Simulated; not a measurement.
Task: an atomisation energy of FHMgS, SMILES [F][Mg][SH], with the program, Python API. Give the script and its output. Settings (for the species named): CCSD(T), def2-TZVP basis, multiplicity 1.

`fhmgs.xyz`
```text
4

F    -1.25180    0.41350    2.36270
Mg   -0.56660    0.24230    0.54390
S     0.32000   -0.01830   -1.71150
H     1.55390   -0.69780   -1.21530
```

`fhmgs.py`
```python
"""Atomisation energy of FHMgS at the given geometry."""

from collections import Counter

import dft as az


def total_energy(molecule, charge=0, unpaired=0):
    calc = molecule.calculation().basis(gaussian="def2-TZVP").correlation("ccsd_t")
    if charge:
        calc = calc.charge(charge)
    if unpaired:
        calc = calc.spin("collinear", total=unpaired)
    return calc.run(threads=1, backend="cpu").report["free_energy_ev"]


def main() -> None:
    system = az.Crystal.molecule_from_extxyz("fhmgs.xyz")

    # unpaired electrons of the ground-state atoms
    unpaired = {"F": 1, "Mg": 0, "S": 2, "H": 1}
    counts = Counter(site.symbol for site in system.cartesian_sites)
    atom_energy = {s: total_energy(az.Crystal.molecule().atom(s, (0, 0, 0)), 0, unpaired[s]) for s in counts}
    whole = total_energy(system, 0, 0)
    for s, e in atom_energy.items():
        print(f"{s:2s} x{counts[s]}  {e:14.5f} eV")
    print(f"FHMgS: {whole:.5f} eV")
    split = sum(counts[s] * e for s, e in atom_energy.items()) - whole
    print(f"atomisation energy (no zero-point term): {split:.3f} eV, {split / sum(counts.values()):.3f} eV an atom")


if __name__ == "__main__":
    main()
```

```console
$ python fhmgs.py
F  x1     -2710.93587 eV
Mg x1     -5437.07159 eV
S  x1    -10820.46424 eV
H  x1       -13.60052 eV
FHMgS: -18992.82621 eV
atomisation energy (no zero-point term): 10.754 eV, 2.688 eV an atom
```

10.754 eV from the electronic energies, without the zero-point term.

Notes:
- Total energies depend on the basis set; only differences at equal settings carry meaning.
- The geometry is a force-field or estimated start, not a minimum of this method, and the basis set is short of its limit. All parts are taken at fixed geometry, without zero-point energy.
- Wall time of the script: 28 s on 1 thread of AMD EPYC 7R43 64-Core Processor (Zen 3), with other jobs on the host, peak memory 0.49 GiB.

(Lines on the test bed's own set-up are left out of the output.)
